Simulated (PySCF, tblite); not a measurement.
# C8H5BrOS: geometry, infrared bands and NMR shifts

Aim: predict the infrared bands and NMR shifts of C8H5BrOS (`C#Cc1sc(C(=O)Br)cc1C`).

Computed with tblite 0.8.0 and PySCF 2.14.0, with density-fitted response routines of our own, on a single molecule in the gas phase. Atoms are numbered from 0 throughout.

## 1. Starting geometry

16 atoms, charge 0, multiplicity 1; geometry from: force field or distance geometry start.

Bonds of the start (Å): C0–C1 1.21, C1–C2 1.46, C2–S3 1.85, S3–C4 1.71, C4–C5 1.45, C5–O6 1.27, C5–Br7 1.90, C4–C8 1.36, C8–C9 1.36, C9–C10 1.52, C9–C2 1.36, C0–H11 1.07, C8–H12 1.11, C10–H13 1.10, C10–H14 1.10, C10–H15 1.10.

## 2. Optimising the geometry with GFN2-xTB

What the job is given:

```
{"job": {"kind": "relax", "xc": "GFN2-xTB", "basis": "xTB"}, "charge": 0, "multiplicity": 1}
C     -2.937300     2.247500     0.151000
C     -1.872700     1.672900     0.089000
C     -0.578400     1.002000     0.043200
S      1.118500     1.739500    -0.002400
C      1.881100     0.207500    -0.052900
C      3.316800    -0.019800    -0.114800
O      4.089800     0.988600    -0.112300
Br     4.051300    -1.770900    -0.179500
C      0.918700    -0.752500    -0.055200
C     -0.372300    -0.337000     0.000000
C     -1.533000    -1.313400     0.003600
H     -3.879800     2.751600     0.203300
H      1.183800    -1.824900    -0.084900
H     -2.255100    -0.856200     0.698900
H     -1.218100    -2.278900     0.415900
H     -1.920800    -1.447100    -1.014200
```

Command:

```
$ OMP_NUM_THREADS=1 python probes_run.py task.json out
```

This one command runs all jobs of the session in turn.

The program printed:

```text
step      E/eV     max force
  0    -842.63404    5.387
  1    -842.96475    5.382
  2    -843.16872    1.630
  3    -843.25928    1.772
  4    -843.34501    2.076
  5    -843.40622    0.988
  6    -843.43665    0.576
  7    -843.47751    0.463
  8    -843.49413    0.450
  9    -843.50803    0.268
 10    -843.51319    0.165
 11    -843.51646    0.144
 12    -843.51826    0.097
 13    -843.51938    0.084
 14    -843.52029    0.083
 15    -843.52150    0.146
 16    -843.52301    0.169
 17    -843.52475    0.141
 18    -843.52657    0.093
 19    -843.52840    0.116
 20    -843.53018    0.135
 21    -843.53171    0.122
 22    -843.53288    0.081
 23    -843.53379    0.070
 24    -843.53445    0.076
 25    -843.53487    0.057
 26    -843.53509    0.033
 27    -843.53523    0.031
 28    -843.53538    0.035
 29    -843.53556    0.046
 30    -843.53579    0.048
 31    -843.53605    0.051
 32    -843.53632    0.050
 33    -843.53659    0.049
 34    -843.53683    0.044
 35    -843.53705    0.041
 36    -843.53724    0.037
 37    -843.53742    0.029
 38    -843.53761    0.040
 39    -843.53781    0.037
 40    -843.53800    0.032
 41    -843.53815    0.028
 42    -843.53827    0.023
 43    -843.53836    0.021
 44    -843.53843    0.021
 45    -843.53851    0.023
 46    -843.53862    0.023
 47    -843.53872    0.023
 48    -843.53877    0.014
 49    -843.53879    0.008
```

The steps of the relaxation: (not every step is listed)

```
step  energy from step 0 (eV)  largest force (eV/Å)
   0                   0.0000                5.3871
   1                  -0.3307                5.3818
   2                  -0.5347                1.6295
   3                  -0.6252                1.7721
   4                  -0.7110                2.0765
   5                  -0.7722                0.9885
   6                  -0.8026                0.5762
   7                  -0.8435                0.4632
   8                  -0.8601                0.4499
  11                  -0.8824                0.1438
  14                  -0.8863                0.0828
  17                  -0.8907                0.1413
  20                  -0.8961                0.1354
  23                  -0.8997                0.0696
  26                  -0.9010                0.0333
  29                  -0.9015                0.0460
  32                  -0.9023                0.0502
  35                  -0.9030                0.0412
  38                  -0.9036                0.0404
  41                  -0.9041                0.0279
  44                  -0.9044                0.0206
  45                  -0.9045                0.0232
  46                  -0.9046                0.0226
  47                  -0.9047                0.0234
  48                  -0.9047                0.0140
  49                  -0.9047                0.0078
```

Distances of close pairs at the start and the end, largest changes first:

```
  bond  before (Å)  after (Å)  change (Å)
 C2–S3       1.851      1.729      -0.122
C5–Br7       1.900      1.994      +0.094
 C5–O6       1.271      1.187      -0.083
 C1–C2       1.459      1.397      -0.061
 C8–C9       1.357      1.397      +0.040
 S3–C4       1.712      1.744      +0.032
 C2–C9       1.355      1.386      +0.031
 C4–C5       1.455      1.425      -0.030
```

The final coordinates are the input of the step that follows.

## 3. Infrared spectrum with GFN2-xTB

What the job is given:

```
{"job": {"kind": "ir", "xc": "GFN2-xTB", "basis": "xTB"}, "charge": 0, "multiplicity": 1}
C     -2.732349     2.305850     0.150218
C     -1.711604     1.671711     0.099750
C     -0.524809     0.936334     0.042112
S      1.009243     1.732969    -0.001843
C      1.821051     0.190579    -0.060293
C      3.244569     0.199787    -0.114293
O      4.001309     1.114571    -0.127656
Br     4.011866    -1.639881    -0.176200
C      0.921692    -0.856040    -0.044052
C     -0.412638    -0.445149     0.014731
C     -1.584111    -1.367587     0.025691
H     -3.625538     2.854057     0.193913
H      1.221842    -1.888415    -0.072816
H     -2.385959    -0.960099     0.637258
H     -1.294900    -2.342500     0.408722
H     -1.967263    -1.497243    -0.986653
```

The program printed:

```text
mode    cm-1     km/mol
  1     -26.7      0.70
  2      38.0      0.22
  3      79.7      0.17
  4      91.3      0.52
  5     127.7      0.46
  6     156.9      1.55
  7     203.2      1.44
  8     231.6      2.03
  9     293.2      6.76
 10     320.4      0.52
 11     368.5      2.39
 12     412.2      0.28
 13     431.7      6.25
 14     454.5      0.48
 15     526.1      1.05
 16     562.5      1.34
 17     602.3     19.53
 18     635.7     26.67
 19     654.3     17.89
 20     673.4     90.47
 21     697.6     79.15
 22     739.3      8.34
 23     833.4      5.46
 24     974.6     23.80
 25    1020.1     54.91
 26    1032.8      6.38
 27    1118.2    196.13
 28    1167.4     14.23
 29    1188.4     34.48
 30    1401.7      7.85
 31    1414.5     59.59
 32    1432.7    169.98
 33    1465.0     20.71
 34    1477.3     12.28
 35    1532.1     32.94
 36    1807.7    560.94
 37    2234.6     12.31
 38    3004.1     12.49
 39    3041.6      8.96
 40    3052.5      8.95
 41    3136.2      5.44
 42    3397.8     22.99
```

The strongest bands and the atoms that carry them (share of the mass-weighted mode):

```
cm⁻¹  km/mol                                  atoms
 673    90.5                      H11 39 %, C5 22 %
 698    79.2             C8 23 %, C5 21 %, H11 12 %
1020    54.9  H14 31 %, H13 20 %, C10 17 %, C2 17 %
1118   196.1              C4 43 %, C5 19 %, C8 15 %
1188    34.5             C2 35 %, H12 24 %, C9 15 %
1414    59.6              C9 42 %, C8 20 %, C2 19 %
1433   170.0     C4 39 %, C9 23 %, C8 13 %, C2 11 %
1808   560.9                       C5 61 %, O6 37 %
```

## 4. Nuclear shieldings: PBE0/pcSseg-1

Same as in step 3 but for these lines:

```diff
@@ -1,2 +1,2 @@
-{"job": {"kind": "ir", "xc": "GFN2-xTB", "basis": "xTB"}, "charge": 0, "multiplicity": 1}
+{"job": {"kind": "nmr", "xc": "PBE0", "basis": "pcSseg-1"}, "charge": 0, "multiplicity": 1}
 C     -2.732349     2.305850     0.150218
```

Method: GIAO PBE0/pcSseg-1 NMR shielding, non-relativistic, gas phase.

The program printed:

```text
coarse grid: 72632 points
cycle   1  E = -3353.9914603360  dE =  9.528e-01  |g| = 1.080e+00  |ddm| = 4.727e+00
cycle   2  E = -3353.3499059270  dE =  6.416e-01  |g| = 2.022e+00  |ddm| = 2.614e+00
cycle   3  E = -3354.1131994311  dE = -7.633e-01  |g| = 4.191e-01  |ddm| = 2.237e+00
cycle   4  E = -3354.1419370446  dE = -2.874e-02  |g| = 1.737e-01  |ddm| = 6.090e-01
cycle   5  E = -3354.1488767214  dE = -6.940e-03  |g| = 7.401e-02  |ddm| = 2.917e-01
cycle   6  E = -3354.1502345908  dE = -1.358e-03  |g| = 2.178e-02  |ddm| = 1.048e-01
cycle   7  E = -3354.1503392388  dE = -1.046e-04  |g| = 7.820e-03  |ddm| = 2.758e-02
cycle   8  E = -3354.1503530348  dE = -1.380e-05  |g| = 3.091e-03  |ddm| = 1.057e-02
cycle   9  E = -3354.1503553089  dE = -2.274e-06  |g| = 7.718e-04  |ddm| = 3.113e-03
final grid: 152552 points
cycle  10  E = -3354.1504165730  dE =  3.040e-07  |g| = 1.402e-03  |ddm| = 3.335e-03
cycle  11  E = -3354.1504150782  dE =  1.495e-06  |g| = 2.808e-03  |ddm| = 3.940e-03
cycle  12  E = -3354.1504170529  dE = -1.975e-06  |g| = 2.721e-04  |ddm| = 2.664e-03
cycle  13  E = -3354.1504170694  dE = -1.649e-08  |g| = 4.459e-05  |ddm| = 3.315e-04
cycle  14  E = -3354.1504170699  dE = -4.675e-10  |g| = 1.165e-05  |ddm| = 5.745e-05
converged SCF energy = -3354.1504170699

GIAO shielding tensors (ppm)
atom      isotropic    diamagn.    paramagn.     s11        s22        s33       span
  0 C       81.927     260.443    -178.515     23.556     47.530    174.695    151.139
  1 C      106.481     240.354    -133.873      6.013     13.226    300.204    294.192
  2 C       44.692     265.431    -220.739    -34.936     44.104    124.909    159.845
  3 S      208.533    1056.468    -847.934     30.904    224.960    369.735    338.831
  4 C       44.981     267.011    -222.029     -0.981     33.278    102.648    103.630
  5 C       14.733     238.006    -223.273    -72.181     38.259     78.120    150.301
  6 O     -235.670     392.506    -628.176   -619.503   -283.392    195.883    815.386
  7 Br    1636.576    3123.206   -1486.630    785.649   1260.287   2863.792   2078.143
  8 C       36.131     248.967    -212.836    -28.526      7.040    129.878    158.403
  9 C       35.366     257.317    -221.951    -42.092      5.434    142.756    184.848
 10 C      169.411     244.095     -74.684    156.422    163.916    187.896     31.475
 11 H       27.847      33.879      -6.032     24.039     24.835     34.667     10.628
 12 H       23.525      31.315      -7.789     18.778     22.270     29.527     10.749
 13 H       28.939      27.836       1.103     23.514     29.293     34.010     10.497
 14 H       29.260      28.072       1.188     23.676     28.728     35.377     11.701
 15 H       29.224      27.062       2.161     25.514     26.332     35.825     10.311
```

Wall time 4.3 min (1 thread, shared host).

Shifts follow as δ = σ(reference) − σ, with reference shieldings (ppm) from runs at the same level and on the same kind of geometry: ¹H TMS 31.72, ¹³C TMS 186.9, ¹⁷O H2O 336.1, ³³S CS2 504, ⁷⁹Br HBr 2622. The references are single molecules in the gas phase, so shifts against H2O, NH3, PH3, H3PO4 or CFCl3 are not on the usual liquid scales and can be off by tens of ppm. Atoms listed in one row are averaged.

```
        atoms                                          environment  σ (ppm)  δ (ppm)  δ scaled to CDCl3
           C5                                      carbonyl carbon     14.7    172.2              151.3
           C9                          substituted aromatic carbon     35.4    151.6              146.0
           C8                                          aromatic CH     36.1    150.8              145.3
           C2  substituted aromatic carbon next to the ring sulfur     44.7    142.2              132.5
           C4  substituted aromatic carbon next to the ring sulfur     45.0    141.9              132.2
           C0                               terminal alkyne carbon     81.9    105.0              100.6
           C1                                        alkyne carbon    106.5     80.4               76.6
          C10                    methyl carbon on an aromatic ring    169.4     17.5               15.2
          H12                           hydrogen on an aromatic CH    23.52     8.19               7.83
          H11                 hydrogen on a terminal alkyne carbon    27.85     3.87               3.75
H13, H14, H15      hydrogen on a methyl carbon on an aromatic ring    29.14     2.58               2.53
           S3                                 aromatic ring sulfur      209      295                  –
           O6                                      carbonyl oxygen   -235.7    571.7                  –
          Br7                                  bromine bonded to C     1637      985                  –
```

The scaled column applies a straight-line fit of computed shieldings to shifts measured in CDCl3, with any fitted terms for Cl, Br or S neighbours (root-mean-square error 0.16 ppm for H, 1.9 ppm for C).

The run also stored atomic charges by several schemes (e):

```
atoms  Mulliken    IAO  Hirshfeld  ESP fit
   C0     -0.37  -0.20      -0.08    -0.50
   C1      0.53  -0.03      -0.05     0.32
   C2     -0.52  -0.15      -0.01    -0.43
   S3      0.47   0.40       0.16     0.16
   C4     -0.41  -0.21      -0.05     0.06
   C5      0.41   0.32       0.14     0.29
   O6     -0.29  -0.34      -0.20    -0.31
  Br7     -0.22  -0.12      -0.08    -0.13
   C8      0.11  -0.14      -0.05    -0.45
   C9     -0.20   0.01       0.01     0.50
  C10     -0.09  -0.43      -0.11    -0.53
```

Mayer bond orders: C0–C1 2.23, C1–C2 0.94, C2–S3 1.21, S3–C4 1.11, C4–C5 0.95, C5–O6 2.03, C5–Br7 0.97, C4–C8 1.43, C8–C9 1.33, C9–C10 1.11, C9–C2 1.42.

Ring of atoms C2, S3, C4, C8, C9: NICS(0) -11.2, NICS(1) -10.3, NICS(1)zz -20.6 ppm (means of both faces).

## 5. Summary of results

| quantity | value |
| --- | --- |
| strongest single infrared mode (GFN2-xTB) | 1808 cm⁻¹, 561 km/mol |
| zero-point energy (GFN2-xTB) | 62.9 kcal/mol |
| ¹³C shifts against TMS (PBE0/pcSseg-1) | 172.2, 151.6, 150.8, 142.2, 141.9, 105.0, 80.4, 17.5 ppm |
| ¹H shifts against TMS (PBE0/pcSseg-1, means over atoms taken as alike) | 8.19, 3.87, 2.58 ppm |
| ³³S shifts against CS2 (PBE0/pcSseg-1) | 295 ppm |
| ¹⁷O shifts against H2O (PBE0/pcSseg-1) | 571.7 ppm |
| ⁷⁹Br shifts against HBr (PBE0/pcSseg-1) | 985 ppm |

What this shows: Over 49 steps the energy fell by 0.905 eV; of the close pairs, C2–S3 changed most, 1.851 to 1.729 Å. The lowest mode is imaginary (27i cm⁻¹), so the xTB geometry is not a minimum. The strongest single mode, at 1808 cm⁻¹, moves mainly C5 and O6. Unscaled tight-binding wavenumbers are off by several per cent, some by more. Its intensities can rank the bands wrongly. C5 stands next to heavy halogen, whose spin-orbit shielding this run leaves out, so the computed shift lies too far downfield, most of all for carbon beside Br or I. At PBE0/pcSseg-1: Shielding is most anisotropic at Br7 (span 2078 ppm, paramagnetic term -1487 ppm). NICS(1)zz of -21 ppm above the planar ring from C2 marks a diatropic (aromatic) ring current. Spin-orbit coupling is left out, which matters for shieldings and couplings at and beside the heavy atoms.
